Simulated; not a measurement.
# MnAu2: a trial structure relaxed, part 3 of 4

Aim: relax MnAu2 from this start, AlB2 type (P6/mmm, No. 191), and see where it ends.

DFT PBE, scalar-relativistic, plane waves, PAW.

## Step 5: Relaxing cell and atoms

Contents of input.yaml:

```yaml
crystal:
  lattice:
    - [4.7033769143, 0.0, 0.0]
    - [-2.3516884572, 4.0732438914, 0.0]
    - [0.0, 0.0, 2.7412674307]
  atoms:
    - { symbol: Mn, position: [0.0, 0.0, 0.0], spin: 4.35 }
    - { symbol: Au, position: [0.3333333333, 0.6666666667, 0.5] }
    - { symbol: Au, position: [0.6666666667, 0.3333333333, 0.5] }
basis:
  ecutwfc: 420
kpoints:
  mp_grid: { grid: [12, 12, 16] }
hamiltonian:
  xc: pbe
scf:
  occupations: { method: gaussian, width: 0.1 }
output:
  forces: true
  stress: true
  eigenvalues: true
  populations: true
magnetization:
  spin_polarized: true
relax:
  adjacent_minimum: "off"
  f_tol: 0.01
  max_steps: 80
  cell: { stress_tol: 0.05 }
```

Command:

```
dft run input.yaml --threads 1 --pin off --max-ram 2560MiB --backend cpu --events-out ev --progress --plain --runs-dir out
```

Log:

```text
Warning: RAYON_NUM_THREADS=1 ignored (pool sized by the plan → 1); use --threads N
[... 9 set-up lines as earlier in the session ...]
Crystal: 3 atoms, lattice volume = 52.517 Å³
Basis set: ecut = 420 eV, 1023 PW (Γ), exchange–correlation on 64×64×40 points (8 copies of the dense FFT grid, shifted against one another)
Bands: 35, of which v1, the nominal top of the filled ones, is band 27 counted from 1 (26 counted from 0)
[... 2 set-up lines as earlier in the session ...]
Magnetic group: BNS 191.233 (UNI 1463), of the structure as read, at distance tolerance 3.7e-5 Å
k-points: 171 of 2304
[... 6 set-up lines as earlier in the session ...]
Starting moments: Σ|m| = 4.35 μB on 1 of 3 sites
[... 2 set-up lines as earlier in the session ...]
SCF iter   1: F=—  HF=-30201.344868 eV  |F-HF|=—  |Δ(HF+E_count)|=         —  Δρ=1.24e-1 (↑9.95e-2 ↓1.24e-1)  dr2=4.31e1  dr2_m=1.74e-1  M=3.483 μB ∫|m|=3.777 μB  β_m=0.30  ethr=3.10e-3  ⟨swp⟩=5.2  Hψ=40166  notcnv=0  defer=69
Mixer restart at iter 1: flushing history
preconditioner: auto → Kerker (q_TF=auto, 2.732 Å⁻¹)  [metal: Δε(μ)=0.001 eV  Ē_g=8.426 eV  σ=0.100 eV  W_gap=0.01  n_scr=14 (ndim 8)  ℏωp=27.6 eV  f_vac=0.000  D(μ)=2.88/eV (n_scr^D=32)]
spin=Collinear: Kerker preconditioning applied to the charge; magnetization (m = ρ↑ − ρ↓) channel mixes plain (no charge-response kernel on spin).
SCF iter   2: F=—  HF=-30198.857942 eV  |F-HF|=—  |Δ(HF+E_count)|=    2.49e0  Δρ=5.71e-2 (↑3.98e-2 ↓5.71e-2)  dr2=1.06e1  dr2_m=6.57e-2  M=3.767 μB ∫|m|=4.023 μB  β_m=0.41  ethr=3.10e-3  ⟨swp⟩=3.0  Hψ=24865  notcnv=0  defer=1014
SCF iter   3: F=—  HF=-30197.447083 eV  |F-HF|=—  |Δ(HF+E_count)|=    1.41e0  Δρ=1.65e-2 (↑1.43e-2 ↓1.65e-2)  dr2=1.29e0  dr2_m=8.50e-3  M=3.863 μB ∫|m|=4.113 μB  β_m=0.53  ethr=3.10e-3  ⟨swp⟩=2.6  Hψ=21465  notcnv=0  defer=954
SCF iter   4: F=—  HF=-30197.132573 eV  |F-HF|=—  |Δ(HF+E_count)|=   3.15e-1  Δρ=9.95e-3 (↑9.45e-3 ↓9.95e-3)  dr2=1.35e-1  dr2_m=1.75e-3  M=3.942 μB ∫|m|=4.189 μB  β_m=0.66  ethr=2.44e-3  ⟨swp⟩=2.1  Hψ=16513  notcnv=0  defer=904
SCF iter   5: F=—  HF=-30197.203418 eV  |F-HF|=—  |Δ(HF+E_count)|=         —  Δρ=1.18e-2 (↑3.31e-3 ↓1.18e-2)  dr2=6.08e-2  dr2_m=2.19e-2  M=4.064 μB ∫|m|=4.313 μB  β_m=0.66  ethr=2.55e-4  ⟨swp⟩=2.5  Hψ=23310  notcnv=0  defer=889
Mixer restart at iter 5: flushing history
SCF iter   6: F=—  HF=-30197.228418 eV  |F-HF|=—  |Δ(HF+E_count)|=   2.50e-2  Δρ=5.82e-3 (↑4.44e-3 ↓5.82e-3)  dr2=7.30e-3  dr2_m=1.14e-2  M=4.095 μB ∫|m|=4.344 μB  β_m=0.83  ethr=1.15e-4  ⟨swp⟩=2.0  Hψ=17157  notcnv=0  defer=889
SCF iter   7: F=—  HF=-30197.231403 eV  |F-HF|=—  |Δ(HF+E_count)|=   2.98e-3  Δρ=2.77e-3 (↑2.77e-3 ↓2.05e-3)  dr2=1.26e-2  dr2_m=2.22e-4  M=4.113 μB ∫|m|=4.363 μB  β_m=0.72  ethr=1.38e-5  ⟨swp⟩=2.0  Hψ=21623  notcnv=0  defer=883
SCF iter   8: F=—  HF=-30197.228130 eV  |F-HF|=—  |Δ(HF+E_count)|=   3.27e-3  Δρ=1.05e-3 (↑1.05e-3 ↓8.79e-4)  dr2=9.26e-4  dr2_m=3.24e-5  M=4.120 μB ∫|m|=4.370 μB  β_m=0.86  ethr=1.38e-5  ⟨swp⟩=2.0  Hψ=22323  notcnv=0  defer=883
SCF iter   9: F=—  HF=-30197.228639 eV  |F-HF|=—  |Δ(HF+E_count)|=   5.09e-4  Δρ=3.69e-4 (↑1.97e-4 ↓3.69e-4)  dr2=1.07e-4  dr2_m=7.27e-6  M=4.112 μB ∫|m|=4.364 μB  β_m=0.90  ethr=1.75e-6  ⟨swp⟩=2.0  Hψ=18980  notcnv=0  defer=883
SCF iter  10: F=—  HF=-30197.228657 eV  |F-HF|=—  |Δ(HF+E_count)|=   1.76e-5  Δρ=8.75e-5 (↑4.22e-5 ↓8.75e-5)  dr2=8.43e-6  dr2_m=3.37e-7  M=4.110 μB ∫|m|=4.362 μB  β_m=0.95  ethr=2.02e-7  ⟨swp⟩=2.3  Hψ=20148  notcnv=0  defer=883
SCF iter  11: F=—  HF=-30197.228616 eV  |F-HF|=—  |Δ(HF+E_count)|=   4.07e-5  Δρ=3.81e-5 (↑3.03e-5 ↓3.81e-5)  dr2=1.96e-6  dr2_m=6.25e-8  M=4.110 μB ∫|m|=4.363 μB  β_m=0.97  ethr=1.59e-8  ⟨swp⟩=2.0  Hψ=16331  notcnv=0  defer=883
SCF iter  12: F=—  HF=-30197.228616 eV  |F-HF|=—  |Δ(HF+E_count)|=   8.40e-8  Δρ=6.97e-6 (↑5.28e-6 ↓6.97e-6)  dr2=8.65e-8  dr2_m=8.63e-10  M=4.110 μB ∫|m|=4.363 μB  β_m=0.99  ethr=3.70e-9  ⟨swp⟩=2.0  Hψ=17704  notcnv=0  defer=883
SCF iter  13: F=-30197.228616 eV  HF=-30197.228616 eV  |F-HF|=2.16e-8  |Δ(HF+E_count)|=   7.38e-9  Δρ=3.06e-6 (↑2.98e-6 ↓3.06e-6)  dr2=2.41e-8  dr2_m=9.12e-11  M=4.110 μB ∫|m|=4.363 μB  ethr=1.63e-10  ⟨swp⟩=8.0  Hψ=48394  notcnv=0
SCF 1 converged in 13 iterations: F = -30197.228616 eV  dr2 = 2.41e-8
relax step   1: F+E_penalty+E_count = -30197.22861598 eV  Δ(F+E_penalty+E_count) = +0.000e0 eV  max|allowed force component| = 7.710e-17 eV/Å  Δτ_max = 0.0000 Å  P = +0.056 GPa  Ω = 52.517 Å³  (13 SCF iters, dr2 threshold 1.00e-7 eV, accepted)
Crystal: 3 atoms, lattice volume = 52.340 Å³
Basis set: ecut = 420 eV, 1011 PW (Γ), exchange–correlation on 64×64×40 points (8 copies of the dense FFT grid, shifted against one another)
Initial density: handed on by an earlier stage of this run
Starting moments: Σ|m| = 4.35 μB on 1 of 3 sites; this step starts from the density that it was given
Initial wavefunctions: those handed on with the density
iter 1 solved again at ethr=5.10e-6 eV; its pass at ethr=3.10e-3 eV (dr2=2.70e-3 eV) is discarded
SCF iter   1: F=—  HF=-30197.240048 eV  |F-HF|=—  |Δ(HF+E_count)|=         —  Δρ=3.27e-3 (↑1.86e-3 ↓3.27e-3)  dr2=2.61e-3  dr2_m=2.09e-3  M=4.121 μB ∫|m|=4.376 μB  β_m=0.65  ethr=5.10e-6  ⟨swp⟩=2.1  Hψ=65978  notcnv=0
preconditioner: auto → none  [metal: Δε(μ)=0.003 eV  Ē_g=9.520 eV  σ=0.100 eV  W_gap=0.02  n_scr=8 (ndim 8)  ℏωp=27.6 eV  f_vac=0.000  D(μ)=2.42/eV (n_scr^D=26)]
SCF iter   2: F=—  HF=-30197.241442 eV  |F-HF|=—  |Δ(HF+E_count)|=   1.39e-3  Δρ=1.96e-3 (↑6.09e-4 ↓1.96e-3)  dr2=1.32e-3  dr2_m=5.64e-4  M=4.120 μB ∫|m|=4.379 μB  β_m=0.64  ethr=4.93e-6  ⟨swp⟩=2.0  Hψ=18485  notcnv=0
SCF iter   3: F=—  HF=-30197.242725 eV  |F-HF|=—  |Δ(HF+E_count)|=   1.28e-3  Δρ=1.22e-3 (↑1.22e-3 ↓1.16e-3)  dr2=1.08e-3  dr2_m=3.86e-4  M=4.125 μB ∫|m|=4.386 μB  β_m=0.63  ethr=2.48e-6  ⟨swp⟩=2.0  Hψ=21391  notcnv=0
SCF iter   4: F=—  HF=-30197.243051 eV  |F-HF|=—  |Δ(HF+E_count)|=   3.26e-4  Δρ=5.52e-4 (↑2.10e-4 ↓5.52e-4)  dr2=9.44e-5  dr2_m=5.60e-5  M=4.128 μB ∫|m|=4.392 μB  β_m=0.79  ethr=2.05e-6  ⟨swp⟩=2.0  Hψ=18992  notcnv=0
SCF iter   5: F=—  HF=-30197.243337 eV  |F-HF|=—  |Δ(HF+E_count)|=   2.86e-4  Δρ=1.37e-4 (↑1.01e-4 ↓1.37e-4)  dr2=1.51e-5  dr2_m=2.63e-6  M=4.132 μB ∫|m|=4.398 μB  β_m=0.80  ethr=1.78e-7  ⟨swp⟩=2.0  Hψ=20739  notcnv=0
SCF iter   6: F=—  HF=-30197.243362 eV  |F-HF|=—  |Δ(HF+E_count)|=   2.51e-5  Δρ=1.52e-4 (↑1.52e-4 ↓7.19e-5)  dr2=1.11e-5  dr2_m=3.64e-6  M=4.134 μB ∫|m|=4.400 μB  β_m=0.66  ethr=2.86e-8  ⟨swp⟩=2.0  Hψ=21132  notcnv=0
SCF iter   7: F=—  HF=-30197.243360 eV  |F-HF|=—  |Δ(HF+E_count)|=   2.05e-6  Δρ=3.67e-5 (↑3.46e-5 ↓3.67e-5)  dr2=4.96e-7  dr2_m=5.47e-7  M=4.134 μB ∫|m|=4.400 μB  β_m=0.77  ethr=2.10e-8  ⟨swp⟩=2.1  Hψ=17047  notcnv=0
SCF iter   8: F=—  HF=-30197.243362 eV  |F-HF|=—  |Δ(HF+E_count)|=   2.07e-6  Δρ=1.35e-5 (↑8.61e-6 ↓1.35e-5)  dr2=6.58e-8  dr2_m=4.96e-8  M=4.134 μB ∫|m|=4.401 μB  β_m=0.88  ethr=9.35e-10  ⟨swp⟩=2.0  Hψ=19396  notcnv=0
SCF iter   9: F=-30197.243362 eV  HF=-30197.243363 eV  |F-HF|=8.25e-8  |Δ(HF+E_count)|=   2.89e-7  Δρ=9.23e-6 (↑2.38e-6 ↓9.23e-6)  dr2=9.48e-8  dr2_m=8.00e-9  M=4.135 μB ∫|m|=4.401 μB  ethr=1.24e-10  ⟨swp⟩=3.2  Hψ=42303  notcnv=0
the search or the solves at the SCF's close seem to have found levels that the self-consistency loop had missed (the run counts 2). By its estimate they hold under 1e-12 electrons; where the run keeps them, the occupations were computed again with them
SCF 2 converged in 9 iterations: F = -30197.243362 eV  dr2 = 9.48e-8
relax step   2: F+E_penalty+E_count = -30197.24336248 eV  Δ(F+E_penalty+E_count) = -1.475e-2 eV  max|allowed force component| = 1.264e-16 eV/Å  Δτ_max = 0.0000 Å  P = +0.842 GPa  Ω = 52.340 Å³  energy of the carried Pulay correction = +7.036e-5 eV  (9 SCF iters, dr2 threshold 3.00e-7 eV, accepted)
Crystal: 3 atoms, lattice volume = 52.974 Å³
Basis set: ecut = 420 eV, 1035 PW (Γ), exchange–correlation on 64×64×40 points (8 copies of the dense FFT grid, shifted against one another)
iter 1 solved again at ethr=8.45e-6 eV; its pass at ethr=3.10e-3 eV (dr2=4.48e-3 eV) is discarded
SCF iter   1: F=—  HF=-30197.244457 eV  |F-HF|=—  |Δ(HF+E_count)|=         —  Δρ=1.69e-3 (↑1.22e-3 ↓1.69e-3)  dr2=4.66e-3  dr2_m=5.36e-4  M=4.154 μB ∫|m|=4.420 μB  β_m=0.65  ethr=8.45e-6  ⟨swp⟩=1.7  Hψ=52413  notcnv=0
preconditioner: auto → none  [metal: Δε(μ)=0.006 eV  Ē_g=9.449 eV  σ=0.100 eV  W_gap=0.03  n_scr=8 (ndim 8)  ℏωp=27.5 eV  f_vac=0.000  D(μ)=2.21/eV (n_scr^D=26)]
SCF iter   2: F=—  HF=-30197.245140 eV  |F-HF|=—  |Δ(HF+E_count)|=   6.83e-4  Δρ=1.52e-3 (↑1.52e-3 ↓1.33e-3)  dr2=5.64e-3  dr2_m=8.17e-5  M=4.154 μB ∫|m|=4.420 μB  β_m=0.33  ethr=8.45e-6  ⟨swp⟩=2.0  Hψ=17881  notcnv=0
SCF iter   3: F=—  HF=-30197.243665 eV  |F-HF|=—  |Δ(HF+E_count)|=   1.48e-3  Δρ=4.90e-4 (↑4.60e-4 ↓4.90e-4)  dr2=4.56e-5  dr2_m=9.60e-5  M=4.154 μB ∫|m|=4.420 μB  β_m=0.47  ethr=8.45e-6  ⟨swp⟩=2.0  Hψ=16837  notcnv=0
SCF iter   4: F=—  HF=-30197.243729 eV  |F-HF|=—  |Δ(HF+E_count)|=   6.34e-5  Δρ=2.43e-4 (↑2.43e-4 ↓1.75e-4)  dr2=3.33e-6  dr2_m=1.99e-5  M=4.156 μB ∫|m|=4.421 μB  β_m=0.49  ethr=8.61e-8  ⟨swp⟩=2.0  Hψ=22243  notcnv=0
SCF iter   5: F=—  HF=-30197.243746 eV  |F-HF|=—  |Δ(HF+E_count)|=   1.79e-5  Δρ=8.31e-5 (↑3.25e-5 ↓8.31e-5)  dr2=2.61e-6  dr2_m=1.23e-6  M=4.157 μB ∫|m|=4.421 μB  β_m=0.60  ethr=6.28e-9  ⟨swp⟩=2.0  Hψ=19341  notcnv=0
SCF iter   6: F=—  HF=-30197.243759 eV  |F-HF|=—  |Δ(HF+E_count)|=   1.29e-5  Δρ=3.57e-5 (↑1.62e-5 ↓3.57e-5)  dr2=7.99e-7  dr2_m=1.81e-7  M=4.159 μB ∫|m|=4.422 μB  β_m=0.80  ethr=4.93e-9  ⟨swp⟩=2.0  Hψ=20029  notcnv=0
SCF iter   7: F=—  HF=-30197.243763 eV  |F-HF|=—  |Δ(HF+E_count)|=   3.47e-6  Δρ=8.60e-6 (↑4.10e-6 ↓8.60e-6)  dr2=3.18e-8  dr2_m=1.41e-8  M=4.160 μB ∫|m|=4.423 μB  β_m=0.87  ethr=1.51e-9  ⟨swp⟩=2.1  Hψ=19654  notcnv=0
SCF iter   8: F=-30197.243763 eV  HF=-30197.243763 eV  |F-HF|=3.49e-8  |Δ(HF+E_count)|=   7.91e-8  Δρ=5.99e-6 (↑2.71e-6 ↓5.99e-6)  dr2=4.20e-8  dr2_m=2.68e-9  M=4.160 μB ∫|m|=4.423 μB  ethr=5.99e-11  ⟨swp⟩=3.7  Hψ=43920  notcnv=0
SCF 3 converged in 8 iterations: F = -30197.243763 eV  dr2 = 4.20e-8
relax step   3: F+E_penalty+E_count = -30197.24376282 eV  Δ(F+E_penalty+E_count) = -4.003e-4 eV  max|allowed force component| = 1.542e-17 eV/Å  Δτ_max = 0.0000 Å  P = -0.509 GPa  Ω = 52.974 Å³  energy of the carried Pulay correction = -1.742e-4 eV  (8 SCF iters, dr2 threshold 3.00e-7 eV, accepted)
[... 12 lines left out ...]
relax step   4: F+E_penalty+E_count = -30197.24423534 eV  Δ(F+E_penalty+E_count) = -4.725e-4 eV  max|allowed force component| = 5.551e-17 eV/Å  Δτ_max = 0.0000 Å  P = -0.009 GPa  Ω = 52.737 Å³  energy of the carried Pulay correction = -8.295e-5 eV  (7 SCF iters, dr2 threshold 3.00e-7 eV, accepted)
Initial wavefunctions: pseudopotential atomic-orbital guess (no wavefunctions were taken with the density)
iter 1 solved again at ethr=4.92e-9 eV; its pass at ethr=3.10e-3 eV (dr2=2.61e-6 eV) is discarded
SCF iter   1: F=—  HF=-30197.244229 eV  |F-HF|=—  |Δ(HF+E_count)|=         —  Δρ=9.37e-5 (↑9.37e-5 ↓9.26e-5)  dr2=5.21e-7  dr2_m=2.38e-8  M=4.150 μB ∫|m|=4.415 μB  β_m=0.65  ethr=4.92e-9  ⟨swp⟩=3.9  Hψ=79445  notcnv=0
preconditioner: auto → none  [metal: Δε(μ)=0.005 eV  Ē_g=9.461 eV  σ=0.100 eV  W_gap=0.03  n_scr=8 (ndim 8)  ℏωp=27.5 eV  f_vac=0.000  D(μ)=2.22/eV (n_scr^D=26)]
SCF iter   2: F=—  HF=-30197.244296 eV  |F-HF|=—  |Δ(HF+E_count)|=   6.66e-5  Δρ=3.26e-5 (↑3.26e-5 ↓3.22e-5)  dr2=5.64e-8  dr2_m=3.61e-9  M=4.150 μB ∫|m|=4.415 μB  β_m=0.62  ethr=9.82e-10  ⟨swp⟩=1.0  Hψ=12008  notcnv=0
SCF iter   3: F=—  HF=-30197.244305 eV  |F-HF|=—  |Δ(HF+E_count)|=   9.27e-6  Δρ=3.17e-6 (↑3.17e-6 ↓2.61e-6)  dr2=2.36e-9  dr2_m=6.60e-10  M=4.150 μB ∫|m|=4.415 μB  β_m=0.60  ethr=1.06e-10  ⟨swp⟩=2.2  Hψ=16439  notcnv=0
SCF iter   4: F=—  HF=-30197.244302 eV  |F-HF|=—  |Δ(HF+E_count)|=   2.63e-6  Δρ=1.47e-6 (↑1.10e-6 ↓1.47e-6)  dr2=1.70e-9  dr2_m=1.22e-10  M=4.150 μB ∫|m|=4.415 μB  β_m=0.58  ethr=4.46e-12  ⟨swp⟩=2.0  Hψ=20474  notcnv=0
SCF iter   5: F=—  HF=-30197.244302 eV  |F-HF|=—  |Δ(HF+E_count)|=   5.19e-9  Δρ=8.37e-7 (↑4.14e-7 ↓8.37e-7)  dr2=2.33e-10  dr2_m=7.53e-11  M=4.150 μB ∫|m|=4.415 μB  β_m=0.79  ethr=3.20e-12  ⟨swp⟩=2.3  Hψ=15779  notcnv=0
SCF iter   6: F=—  HF=-30197.244302 eV  |F-HF|=—  |Δ(HF+E_count)|=   1.47e-9  Δρ=6.26e-7 (↑6.26e-7 ↓6.08e-7)  dr2=4.53e-10  dr2_m=8.63e-11  M=4.150 μB ∫|m|=4.415 μB  β_m=0.65  ethr=1.00e-12  ⟨swp⟩=2.0  Hψ=20004  notcnv=0
SCF iter   7: F=—  HF=-30197.244302 eV  |F-HF|=—  |Δ(HF+E_count)|=  2.04e-10  Δρ=1.43e-7 (↑9.71e-8 ↓1.43e-7)  dr2=9.92e-12  dr2_m=5.23e-12  M=4.150 μB ∫|m|=4.415 μB  β_m=0.76  ethr=1.00e-12  ⟨swp⟩=2.1  Hψ=16640  notcnv=0
SCF iter   8: F=-30197.244302 eV  HF=-30197.244302 eV  |F-HF|=7.28e-12  |Δ(HF+E_count)|=  2.18e-11  Δρ=2.57e-8 (↑1.34e-8 ↓2.57e-8)  dr2=3.59e-13  dr2_m=1.22e-13  M=4.150 μB ∫|m|=4.415 μB  ethr=1.00e-12  ⟨swp⟩=4.0  Hψ=48316  notcnv=0
SCF 5 converged in 8 iterations: F = -30197.244302 eV  dr2 = 3.59e-13
relax step   5: F+E_penalty+E_count = -30197.24430234 eV  Δ(F+E_penalty+E_count) = -6.700e-5 eV  max|allowed force component| = 5.551e-17 eV/Å  Δτ_max = 0.0000 Å  P = -0.008 GPa  Ω = 52.737 Å³  stress off target by 9.03e-3 GPa  SCF on the basis re-selected at this cell (its energy is not comparable with the rows above)  (8 SCF iters)
basis re-selected at this cell: Δ(F+E_penalty+E_count) = -6.700e-5 eV, ΔP = +0.001 GPa vs the last step (what re-selecting the basis moved, of the pressure what is left beyond the Pulay correction that the steps carried, after the strain that the cell walked since its last selection, with what the two solves' SCF thresholds leave and, on support functions, any second-order correction that the steps lacked; it is no measure of the basis error at this ecutwfc). This SCF's stress stands 9.03e-3 GPa from its target on what of the cell is left free (relax.cell.stress_tol is 5.00e-2 GPa) and its largest allowed force component is 5.55e-17 eV/Å (relax.f_tol is 1.00e-2 eV/Å): within both
SCF converged after 8 iterations
Magnetization: 4.1503 μB (28.5752 up, 24.4248 down)
Absolute magnetization: 4.4172 μB (∫|ρ↑−ρ↓|, with the PAW one-centre terms)
Spin contamination: 0.1957 ħ² per cell (⟨S²⟩ above its minimum at these occupations)
Per-site moments (μB) at R_I (Å): [(4.018449957890782, 1.1571417429361555), (0.037863681887525626, 1.1096172950340666), (0.03786368188752575, 1.1096172950340666)]
Free energy (F): -30197.244302 eV
Harris-Foulkes:  -30197.244302 eV  (|F-HF|=7.28e-12)
Internal energy: -30197.233199 eV  (E = F + TS)
E sigma→0 (E₀):  -30197.238750 eV
Entropy (-TS):   -0.011104 eV (-3.701 meV/atom)
Fermi energy:    17.310054 eV
--- Per-component energies (eV) ---
  E_band       = -748.927625
  E_kinetic    = 1507.763189
  E_local      = -5683.084121  (includes V_loc(G=0)·N_el)
  E_nonlocal   = 396.524775
  E_hartree    = 2376.069300
  E_xc         = -567.444800
  E_vxc        = -692.911873  (∫ρ·V_xc dr)
  E_paw        = -20718.147028  (= ΣΔE_a)
  E_vpaw       = -1029.361029  (= ΣTr[D̂ρ^β])
  E_aug_tail   = 0.002820  (compensation charges beyond the density's cutoff)
  E_ewald      = -7508.917335
  E_smearing   = -0.011104  (= −TS)
  E_closure    = 0.000000  (closes the sum)
  Σ components = -30197.244302   (vs F -30197.244302, Δ=0.00e0)
--- Forces (eV/Å), atoms counted from 1 ---
  atom   1  Mn     0.00000000     0.00000000     0.00000000
  atom   2  Au     0.00000000    -0.00000000     0.00000000
  atom   3  Au    -0.00000000     0.00000000     0.00000000
  max |Σ_I F_I| component: 9.25e-18 eV/Å
--- Stress (GPa, compression-positive) ---
       -0.009032       0.000000       0.000000
        0.000000      -0.009032       0.000000
        0.000000       0.000000      -0.007016
  P = ⅓ Tr σ = -0.0084 GPa (-0.084 kbar)
--- Band table (eV; the first three rows and the last of 342) ---
  k-point 0 ↑: bands = ["-88.3116", "-88.2941", "-64.0544", "-39.8421", "-39.8421", "-39.6676", "-39.6676", "-39.6573", "-39.6256", "-32.8050", "-32.8050", "-32.7309", "8.2605", "10.9696", "11.7758", "12.4056", "12.4056", "12.4809", "12.4809", "13.7158", "13.7158", "13.8771", "14.3649", "14.3649", "14.4689", "14.4689", "15.6774", "15.6774", "21.0687", "21.1126", "21.5462", "21.5462", "22.2042", "22.2042", "28.5272"]
  k-point 1 ↑: bands = ["-88.3114", "-88.2939", "-64.0540", "-39.8415", "-39.8415", "-39.6672", "-39.6672", "-39.6635", "-39.6316", "-32.8046", "-32.8046", "-32.7350", "8.3496", "11.0429", "11.8994", "12.4025", "12.4025", "12.4720", "12.4720", "13.5326", "13.5326", "13.9358", "14.4188", "14.4188", "14.5098", "14.5098", "15.6563", "15.6563", "21.0888", "21.1419", "21.6555", "21.6555", "22.2979", "22.2979", "27.8450"]
  k-point 2 ↑: bands = ["-88.3107", "-88.2932", "-64.0529", "-39.8399", "-39.8399", "-39.6810", "-39.6658", "-39.6658", "-39.6485", "-32.8035", "-32.8035", "-32.7469", "8.6074", "11.2610", "12.2623", "12.3934", "12.3934", "12.4252", "12.4252", "13.2145", "13.2145", "14.1070", "14.2748", "14.2748", "14.7455", "14.7455", "15.6054", "15.6054", "21.1535", "21.2321", "21.9666", "21.9666", "22.5658", "22.5658", "26.3749"]
  k-point 170 ↓: bands = ["-88.2564", "-88.2564", "-59.7270", "-39.7963", "-39.7510", "-39.7510", "-39.6928", "-39.6928", "-39.5886", "-28.6482", "-28.5380", "-28.5380", "10.8984", "11.5352", "12.0286", "12.0286", "12.1477", "12.1477", "13.7418", "14.3073", "14.3073", "15.3770", "17.2610", "17.2610", "17.8023", "17.8023", "17.9685", "19.4450", "20.5334", "20.5334", "21.0271", "21.0271", "23.6225", "29.1040", "29.6271"]
--- Relaxed structure (4 steps of the walk, 4 accepted, 1 SCFs on fresh bases) ---
  F+E_penalty+E_count = -30197.24430234 eV   max|allowed force component| = 5.551e-17 eV/Å   (the final SCF, on the basis selected at the relaxed cell)
  cell:  # Å, volume = 52.7367 Å³
    - [4.6591843198936935, 2.8596428926022647e-11, 0.0]
    - [-2.3295921599716114, 4.034971981927762, 0.0]
    - [0.0, 0.0, 2.8051921040876495]
  atoms:
    - { symbol: Mn, position: [-3.7838577835227153e-35, 6.764018691358566e-35, 0.0] }
    - { symbol: Au, position: [0.3333333333333333, 0.6666666666666666, 0.4999999999999999] }
    - { symbol: Au, position: [0.6666666666666666, 0.33333333333333326, 0.4999999999999999] }
--- Löwdin populations: 3 sites ---
  site symbol       q [e]    m [muB]
     0     Mn     14.5440     4.2092
     1     Au     18.9197     0.0111
     2     Au     18.9197     0.0111
  spilling = 0.011634 (of n_electrons = 53.000000)
```

Run time: 2.9 min. Hardware: 1 thread of Intel Xeon Platinum 8488C (Sapphire Rapids), shared host; peak memory 0.73 GiB.

The steps of the relaxation:

| step | energy from step 1 (eV/cell) | largest force component (eV/Å) | pressure (GPa) | volume (Å³) |
| --- | --- | --- | --- | --- |
| 1 | 0.0000 | 0.0000 | 0.06 | 52.52 |
| 2 | -0.0147 | 0.0000 | 0.84 | 52.34 |
| 3 | -0.0151 | 0.0000 | -0.51 | 52.97 |
| 4 | -0.0156 | 0.0000 | -0.01 | 52.74 |
| 5 | -0.0157 | 0.0000 | -0.01 | 52.74 |

Step 1 is the start. Step 5 repeats the geometry before it on a plane-wave basis chosen anew for that cell, so its energy need not be comparable with the rows above.

|  | before | after | change |
| --- | --- | --- | --- |
| a (Å) | 4.703 | 4.659 | -0.9 % |
| b (Å) | 4.703 | 4.659 | -0.9 % |
| c (Å) | 2.741 | 2.805 | +2.3 % |
| volume (Å³/atom) | 17.51 | 17.58 | +0.4 % |
| shortest distance (Å) | 2.715 | 2.690 | -0.9 % |
| space group (0.01 Å) | P6/mmm | P6/mmm | same |

Forces and stress were held to the start's 24 operations: a distortion of lower symmetry was not tested.

Site by site:

```tsv
atom	moment in the atom's sphere (μB)	Löwdin electrons
Mn1	4.02	14.54
Au2	0.04	18.92
Au3	0.04	18.92
```

The Löwdin counts miss 0.62 of the 53 electrons, which the atomic orbitals do not span, so they are no charges.

(Continued in part 4 of 4.)
